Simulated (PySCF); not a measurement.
**[Ta(H2CO)4]3+: forces at shaken geometries**

How stiff is [Ta(H2CO)4]3+? Its atoms are displaced at random by several amounts. The species was built from a template and needn't be a known compound.

The runs use PySCF 2.14.0; B3LYP, Ta def2-SVP with ECP60, O def2-SVP, C def2-SVP, H def2-SVP; scalar-relativistic core potentials, no spin–orbit coupling.

3 further runs of the same task are left out: 1 for a known fault of the program, 2 that didn't finish. Runs told in other sessions of the task aren't counted.

## 1. Where the work starts

17 atoms, charge 3, spin multiplicity 1.

Bond lengths: Ta1–O2 1.962 Å, Ta1–O6 1.962 Å, Ta1–O10 1.962 Å, Ta1–O14 1.962 Å, O2–C3 1.261 Å, C3–H4 1.105 Å, C3–H5 1.105 Å, O6–C7 1.261 Å, C7–H8 1.105 Å, C7–H9 1.105 Å, O10–C11 1.261 Å, C11–H12 1.105 Å, C11–H13 1.105 Å, O14–C15 1.261 Å, C15–H16 1.105 Å, C15–H17 1.105 Å. Angles: O2–Ta1–O6 111.5°, O2–Ta1–O10 104.9°, O2–Ta1–O14 112.0°, O6–Ta1–O10 112.0°, O6–Ta1–O14 104.9°, O10–Ta1–O14 111.5°, Ta1–O2–C3 176.6°, O2–C3–H4 119.5°, O2–C3–H5 118.9°, H4–C3–H5 121.6°, Ta1–O6–C7 176.6°, O6–C7–H8 119.5°, O6–C7–H9 118.9°, H8–C7–H9 121.6°, Ta1–O10–C11 176.6°, O10–C11–H12 118.9°, O10–C11–H13 119.5°, H12–C11–H13 121.6° and more.

Coordinates:

```xyz
17
C4H8O4Ta
Ta    0.0000    0.0000    0.0000
O     1.1954    1.0964    1.1034
C     1.9333    1.7699    1.8729
H     1.9992    1.4969    2.9415
H     2.5031    2.6206    1.4570
O    -1.1954   -1.0964    1.1034
C    -1.9333   -1.7699    1.8729
H    -1.9992   -1.4969    2.9415
H    -2.5031   -2.6206    1.4570
O     1.1954   -1.0964   -1.1034
C     1.9333   -1.7699   -1.8729
H     2.5031   -2.6206   -1.4570
H     1.9992   -1.4969   -2.9415
O    -1.1954    1.0964   -1.1034
C    -1.9333    1.7699   -1.8729
H    -2.5031    2.6206   -1.4570
H    -1.9992    1.4969   -2.9415
```

Formal oxidation states: Ta +3. An earlier session relaxed this geometry at B3LYP, Ta def2-SVP with ECP60, O def2-SVP, C def2-SVP, H def2-SVP (singlet, point group D2).

Its energy there is -513.654025 Eh.

## 2. Atoms moved at random, σ = 0.06 Å

File run.py (the lines that set the calculation):

```python
mol = gto.M(atom='''
Ta    -0.05382     0.00577     0.04167
O      1.09826     1.23639     1.17555
C      1.88193     1.71531     1.84041
H      2.04532     1.52199     2.88773
H      2.56056     2.56020     1.43694
O     -1.20027    -1.11653     1.01479
C     -1.97586    -1.85411     2.02825
H     -1.93108    -1.51677     3.04258
H     -2.40777    -2.64869     1.43895
O      1.33520    -1.14470    -1.16807
C      1.87278    -1.67859    -1.83768
H      2.47592    -2.68321    -1.51704
H      1.91394    -1.52554    -2.93472
O     -1.20915     1.12268    -1.03343
C     -1.92362     1.82686    -1.86464
H     -2.52826     2.68967    -1.53152
H     -1.95408     1.48927    -3.01976''',
    basis={'Ta': 'def2-SVP', 'O': 'def2-SVP', 'C': 'def2-SVP', 'H': 'def2-SVP'},
    ecp={'Ta': 'def2-SVP'},
    charge=3, spin=0)
mf = dft.RKS(mol, xc='B3LYP')
mf.grids.atom_grid = (50, 194)
mf = mf.density_fit()  # fitting sets: Ta def2-universal-JKFIT, O def2-universal-JKFIT, C def2-universal-JKFIT, H def2-universal-JKFIT
mf.conv_tol = 1e-08; mf.max_cycle = 55
mf.kernel(dm0)  # dm0: the density of the relaxed state
```

On the command line:

```sh
OMP_NUM_THREADS=4 python run.py
```

The program printed:

```text
init E= -513.397089983003
  HOMO = -0.714856082255743  LUMO = -0.653245054165275  gap/eV = 1.67652
cycle= 1 E= -513.349642599141  delta_E= 0.0474  |g|= 0.585  |ddm|= 1.31
  HOMO = -0.670858930523963  LUMO = -0.614296565328192  gap/eV = 1.53914
cycle= 2 E= -512.357733120825  delta_E= 0.992  |g|= 2.15  |ddm|= 2.24
  HOMO = -0.646075446372937  LUMO = -0.576960507566087  gap/eV = 1.88071
cycle= 3 E= -513.416664231594  delta_E= -1.06  |g|= 0.308  |ddm|=  1.6
  HOMO = -0.673458249952983  LUMO = -0.604930797099449  gap/eV = 1.86473
cycle= 4 E= -513.435203620804  delta_E= -0.0185  |g|= 0.198  |ddm|= 0.549
  HOMO = -0.670181856417045  LUMO = -0.594784226601037  gap/eV = 2.05167
cycle= 5 E= -513.442010489325  delta_E= -0.00681  |g|= 0.102  |ddm|= 0.297
  HOMO = -0.667148719250278  LUMO = -0.594931289721189  gap/eV = 1.96514
cycle= 6 E= -513.445617206454  delta_E= -0.00361  |g|= 0.0247  |ddm|= 0.145
  HOMO = -0.667931209673604  LUMO = -0.59540704897162  gap/eV = 1.97348
cycle= 7 E= -513.445712576447  delta_E= -9.54e-05  |g|= 0.0138  |ddm|= 0.0371
  HOMO = -0.667693079362046  LUMO = -0.594780937975847  gap/eV = 1.98404
cycle= 8 E= -513.445770127216  delta_E= -5.76e-05  |g|= 0.00343  |ddm|= 0.0198
  HOMO = -0.668053877443462  LUMO = -0.595134098410117  gap/eV = 1.98425
cycle= 9 E= -513.44577311312  delta_E= -2.99e-06  |g|= 0.00145  |ddm|= 0.00501
  HOMO = -0.668042156749841  LUMO = -0.595102281841153  gap/eV = 1.98480
cycle= 10 E= -513.445773664684  delta_E= -5.52e-07  |g|= 0.000518  |ddm|= 0.00177
  HOMO = -0.668018143453988  LUMO = -0.595082559210555  gap/eV = 1.98468
cycle= 11 E= -513.445773760083  delta_E= -9.54e-08  |g|= 0.000285  |ddm|= 0.00113
  HOMO = -0.668014376936725  LUMO = -0.595085615905218  gap/eV = 1.98449
cycle= 12 E= -513.445773797412  delta_E= -3.73e-08  |g|= 0.000114  |ddm|= 0.000609
  HOMO = -0.668017556409236  LUMO = -0.595090786693349  gap/eV = 1.98444
cycle= 13 E= -513.445773804419  delta_E= -7.01e-09  |g|= 5.41e-05  |ddm|= 0.000343
  HOMO = -0.668021248806909  LUMO = -0.595097588580208  gap/eV = 1.98435
Extra cycle  E= -513.445773803029  delta_E= 1.39e-09  |g|= 0.000102  |ddm|= 0.000163
converged SCF energy = -513.445773803029
```

Run time: 8.6 s. Hardware: 4 threads of Intel Xeon 6975P-C (Granite Rapids), shared host.

Result: E = -513.445774 Eh (+5.667 eV from the relaxed state), HOMO -18.18 eV, LUMO -16.19 eV, Mulliken charge on Ta1 +1.51 e, largest force component 24.539 eV/Å. The gap is small, and the closed shell wasn't tested for a lower spin-broken solution.

```csv
atom,Fx,Fy,Fz (eV/Å)
Ta1,0.704,-0.055,-0.549
O2,-7.614,-5.895,-6.858
C3,8.535,7.124,5.267
H4,-0.113,-0.689,1.191
H5,-0.648,-0.899,0.257
O6,-2.410,-2.223,4.324
C7,3.303,2.536,-5.720
H8,-0.077,0.335,1.039
H9,-0.827,-0.847,0.568
O10,-20.197,20.091,24.539
C11,19.960,-21.603,-22.863
H12,-0.660,1.648,-0.535
H13,0.105,0.375,-0.490
O14,-1.299,1.524,-1.550
C15,0.955,-2.101,-1.399
H16,0.111,-0.047,0.354
H17,0.171,0.725,2.426
```

## 3. Atoms moved at random, σ = 0.06 Å

File run.py (the lines that set the calculation):

```python
mol = gto.M(atom='''
Ta    -0.03943    -0.01908    -0.06113
O      1.28664     0.95826     1.09655
C      1.90273     1.71817     1.92872
H      2.02138     1.57438     2.87694
H      2.61727     2.72697     1.41400
O     -1.27716    -1.18653     1.08808
C     -1.88012    -1.70986     1.89137
H     -1.99186    -1.52870     2.97292
H     -2.52078    -2.66120     1.50564
O      1.19745    -1.13299    -1.23887
C      1.87682    -1.79404    -1.74303
H      2.50693    -2.51084    -1.33326
H      1.95951    -1.50721    -2.97708
O     -1.22459     1.08305    -1.04794
C     -2.03420     1.73627    -1.87406
H     -2.43050     2.79302    -1.49225
H     -1.97009     1.46034    -3.00660''',
    basis={'Ta': 'def2-SVP', 'O': 'def2-SVP', 'C': 'def2-SVP', 'H': 'def2-SVP'},
    ecp={'Ta': 'def2-SVP'},
    charge=3, spin=0)
mf = dft.RKS(mol, xc='B3LYP')
mf.grids.atom_grid = (50, 194)
mf = mf.density_fit()  # fitting sets: Ta def2-universal-JKFIT, O def2-universal-JKFIT, C def2-universal-JKFIT, H def2-universal-JKFIT
mf.conv_tol = 1e-08; mf.max_cycle = 55
mf.kernel(dm0)  # dm0: the density of the relaxed state
```

On the command line:

```sh
OMP_NUM_THREADS=4 python run.py
```

The program printed:

```text
init E= -513.323866700809
  HOMO = -0.725389003104834  LUMO = -0.661643354937976  gap/eV = 1.73461
cycle= 1 E= -513.419825118472  delta_E= -0.096  |g|= 0.434  |ddm|= 1.09
  HOMO = -0.680740425012328  LUMO = -0.611381856488875  gap/eV = 1.88734
cycle= 2 E= -513.220586201587  delta_E= 0.199  |g|= 0.957  |ddm|= 1.44
  HOMO = -0.652805400427358  LUMO = -0.581538250901344  gap/eV = 1.93928
cycle= 3 E= -513.470776381836  delta_E= -0.25  |g|= 0.172  |ddm|= 0.967
  HOMO = -0.671671194736916  LUMO = -0.595450646487315  gap/eV = 2.07407
cycle= 4 E= -513.475940751283  delta_E= -0.00516  |g|= 0.103  |ddm|= 0.264
  HOMO = -0.667647922756807  LUMO = -0.592982404012546  gap/eV = 2.03175
cycle= 5 E= -513.478580108779  delta_E= -0.00264  |g|= 0.028  |ddm|= 0.108
  HOMO = -0.668457454592204  LUMO = -0.592835772300765  gap/eV = 2.05777
cycle= 6 E= -513.478715866633  delta_E= -0.000136  |g|= 0.012  |ddm|= 0.0325
  HOMO = -0.667834599757054  LUMO = -0.592360822816219  gap/eV = 2.05375
cycle= 7 E= -513.478754146904  delta_E= -3.83e-05  |g|= 0.00363  |ddm|= 0.0136
  HOMO = -0.668048635017851  LUMO = -0.592566341521152  gap/eV = 2.05398
cycle= 8 E= -513.478757613645  delta_E= -3.47e-06  |g|= 0.00163  |ddm|= 0.00643
  HOMO = -0.668082807622564  LUMO = -0.592595956432094  gap/eV = 2.05410
cycle= 9 E= -513.478758437989  delta_E= -8.24e-07  |g|= 0.000681  |ddm|= 0.00255
  HOMO = -0.668056536771314  LUMO = -0.5925706739459  gap/eV = 2.05407
cycle= 10 E= -513.478758562963  delta_E= -1.25e-07  |g|= 0.000215  |ddm|= 0.00107
  HOMO = -0.668043072232827  LUMO = -0.59256430558156  gap/eV = 2.05388
cycle= 11 E= -513.478758587062  delta_E= -2.41e-08  |g|= 7.54e-05  |ddm|= 0.000584
  HOMO = -0.668047401853133  LUMO = -0.592569874671323  gap/eV = 2.05385
cycle= 12 E= -513.478758589422  delta_E= -2.36e-09  |g|= 5.66e-05  |ddm|= 0.00024
  HOMO = -0.668055806384448  LUMO = -0.592574222372582  gap/eV = 2.05396
Extra cycle  E= -513.478758586023  delta_E= 3.4e-09  |g|= 0.000129  |ddm|= 0.000182
converged SCF energy = -513.478758586023
```

Run time: 8.2 s. Hardware: 4 threads of Intel Xeon 6975P-C (Granite Rapids), shared host.

It gives: E = -513.478759 Eh (+4.769 eV from the relaxed state), HOMO -18.18 eV, LUMO -16.12 eV, Mulliken charge on Ta1 +1.49 e, largest force component 15.610 eV/Å. 

```csv
atom,Fx,Fy,Fz (eV/Å)
Ta1,0.922,-0.720,1.221
O2,-0.250,0.910,1.332
C3,1.685,3.536,-10.313
H4,0.229,-1.644,6.954
H5,-2.358,-2.969,1.553
O6,7.002,6.561,-7.604
C7,-8.077,-8.556,5.974
H8,0.498,0.693,0.291
H9,0.963,1.695,1.022
O10,-13.899,12.521,11.863
C11,11.810,-8.725,-15.610
H12,1.531,-2.247,1.268
H13,0.452,-1.571,2.588
O14,-2.459,1.574,-2.146
C15,2.242,1.055,0.448
H16,0.257,-2.297,-0.637
H17,-0.547,0.185,1.796
```

## 4. Atoms moved at random, σ = 0.1 Å

File run.py (the lines that set the calculation):

```python
mol = gto.M(atom='''
Ta     0.07174    -0.07147    -0.09379
O      1.24838     1.34648     0.92932
C      1.87162     1.73895     1.91251
H      1.97311     1.65114     2.92030
H      2.66260     2.55498     1.34856
O     -1.32528    -1.07028     1.05022
C     -2.03454    -1.89329     1.97164
H     -1.97183    -1.50511     3.01703
H     -2.39385    -2.69071     1.32236
O      1.15921    -0.98209    -0.96648
C      1.81559    -1.81752    -1.79145
H      2.57430    -2.76775    -1.52621
H      1.87838    -1.44355    -2.98240
O     -1.21915     1.11609    -1.02315
C     -1.91973     1.80598    -1.80080
H     -2.43231     2.43591    -1.37582
H     -1.95825     1.59225    -2.91184''',
    basis={'Ta': 'def2-SVP', 'O': 'def2-SVP', 'C': 'def2-SVP', 'H': 'def2-SVP'},
    ecp={'Ta': 'def2-SVP'},
    charge=3, spin=0)
mf = dft.RKS(mol, xc='B3LYP')
mf.grids.atom_grid = (50, 194)
mf = mf.density_fit()  # fitting sets: Ta def2-universal-JKFIT, O def2-universal-JKFIT, C def2-universal-JKFIT, H def2-universal-JKFIT
mf.conv_tol = 1e-08; mf.max_cycle = 55
mf.kernel(dm0)  # dm0: the density of the relaxed state
```

On the command line:

```sh
OMP_NUM_THREADS=4 python run.py
```

The program printed:

```text
init E= -512.832265815146
  HOMO = -0.79622571394119  LUMO = -0.731954746053862  gap/eV = 1.74890
cycle= 1 E= -513.220433906439  delta_E= -0.388  |g|= 0.858  |ddm|= 1.68
  HOMO = -0.624494404942823  LUMO = -0.616160277222609  gap/eV = 0.22678
cycle= 2 E= -509.978983037806  delta_E= 3.24  |g|= 2.67  |ddm|= 3.25
  HOMO = -0.635391256002155  LUMO = -0.580598301122934  gap/eV = 1.49099
cycle= 3 E= -513.381231881697  delta_E= -3.4  |g|= 0.503  |ddm|=  2.9
  HOMO = -0.650713323905933  LUMO = -0.599227351317601  gap/eV = 1.40100
cycle= 4 E= -513.390064548473  delta_E= -0.00883  |g|= 0.448  |ddm|= 0.987
  HOMO = -0.664986587811327  LUMO = -0.605329825778682  gap/eV = 1.62334
cycle= 5 E= -513.445513426303  delta_E= -0.0554  |g|= 0.127  |ddm|= 0.548
  HOMO = -0.658000715555048  LUMO = -0.597976174408192  gap/eV = 1.63335
cycle= 6 E= -513.445066282981  delta_E= 0.000447  |g|= 0.108  |ddm|= 0.249
  HOMO = -0.657100841171644  LUMO = -0.596709537924358  gap/eV = 1.64333
cycle= 7 E= -513.449540023554  delta_E= -0.00447  |g|= 0.0325  |ddm|= 0.131
  HOMO = -0.659948500538011  LUMO = -0.599329203666187  gap/eV = 1.64954
cycle= 8 E= -513.449944018505  delta_E= -0.000404  |g|= 0.0112  |ddm|= 0.0595
  HOMO = -0.659809397424681  LUMO = -0.598806163577642  gap/eV = 1.65998
cycle= 9 E= -513.449978017755  delta_E= -3.4e-05  |g|= 0.00414  |ddm|= 0.0157
  HOMO = -0.659736691267373  LUMO = -0.59864179662944  gap/eV = 1.66248
cycle= 10 E= -513.449984139482  delta_E= -6.12e-06  |g|= 0.00146  |ddm|= 0.00584
  HOMO = -0.659681435454047  LUMO = -0.598614039394022  gap/eV = 1.66173
cycle= 11 E= -513.449984770695  delta_E= -6.31e-07  |g|= 0.000604  |ddm|= 0.00198
  HOMO = -0.659709196488954  LUMO = -0.598623128476717  gap/eV = 1.66224
cycle= 12 E= -513.449984897055  delta_E= -1.26e-07  |g|= 0.000517  |ddm|= 0.0018
  HOMO = -0.659693152565943  LUMO = -0.598623141414851  gap/eV = 1.66180
cycle= 13 E= -513.449984992908  delta_E= -9.59e-08  |g|= 0.000138  |ddm|= 0.000876
  HOMO = -0.65969525041233  LUMO = -0.598624053427635  gap/eV = 1.66183
cycle= 14 E= -513.449985008464  delta_E= -1.56e-08  |g|= 6.54e-05  |ddm|= 0.000631
  HOMO = -0.659694343029702  LUMO = -0.598624149651577  gap/eV = 1.66180
cycle= 15 E= -513.449985010782  delta_E= -2.32e-09  |g|= 5.01e-05  |ddm|= 0.00023
  HOMO = -0.659698153356629  LUMO = -0.598629777193729  gap/eV = 1.66176
Extra cycle  E= -513.449985005082  delta_E= 5.7e-09  |g|= 0.000144  |ddm|= 0.000278
converged SCF energy = -513.449985005082
```

Wall time 9 s (4 threads of Intel Xeon 6975P-C (Granite Rapids), shared host).

It gives: E = -513.449985 Eh (+5.552 eV from the relaxed state), HOMO -17.95 eV, LUMO -16.29 eV, Mulliken charge on Ta1 +1.46 e, largest force component 8.768 eV/Å. The gap is small, and the closed shell wasn't tested for a lower spin-broken solution.

```csv
atom,Fx,Fy,Fz (eV/Å)
Ta1,-8.768,7.263,8.125
O2,-2.825,-3.669,-0.231
C3,4.589,5.626,-6.875
H4,-0.778,-1.417,4.015
H5,-1.382,-1.570,2.644
O6,-0.559,-2.096,2.854
C7,3.810,4.293,-4.573
H8,-0.610,-0.725,-0.307
H9,-0.928,-0.921,1.019
O10,7.900,-8.344,-6.719
C11,1.973,0.077,-3.002
H12,-2.259,2.493,0.222
H13,-0.382,-0.943,3.212
O14,0.848,-0.494,-0.377
C15,5.570,-7.724,-5.509
H16,-6.340,7.875,4.622
H17,0.141,0.277,0.879
```

## 5. Results

| σ (Å) | energy rise (eV) | harmonic estimate −½ F·u (eV) | largest force component (eV/Å) |
| --- | --- | --- | --- |
| 0.06 | 5.667 | 6.546 | 24.54 |
| 0.06 | 4.769 | 4.897 | 15.61 |
| 0.1 | 5.552 | 5.756 | 8.77 |

Every displacement raises the energy. The largest moves cost over 1 eV, far outside the harmonic range, so agreement there can come from errors that cancel between squeezed and stretched bonds. These are double-zeta-type bases without diffuse functions. Spin–orbit coupling is left out.
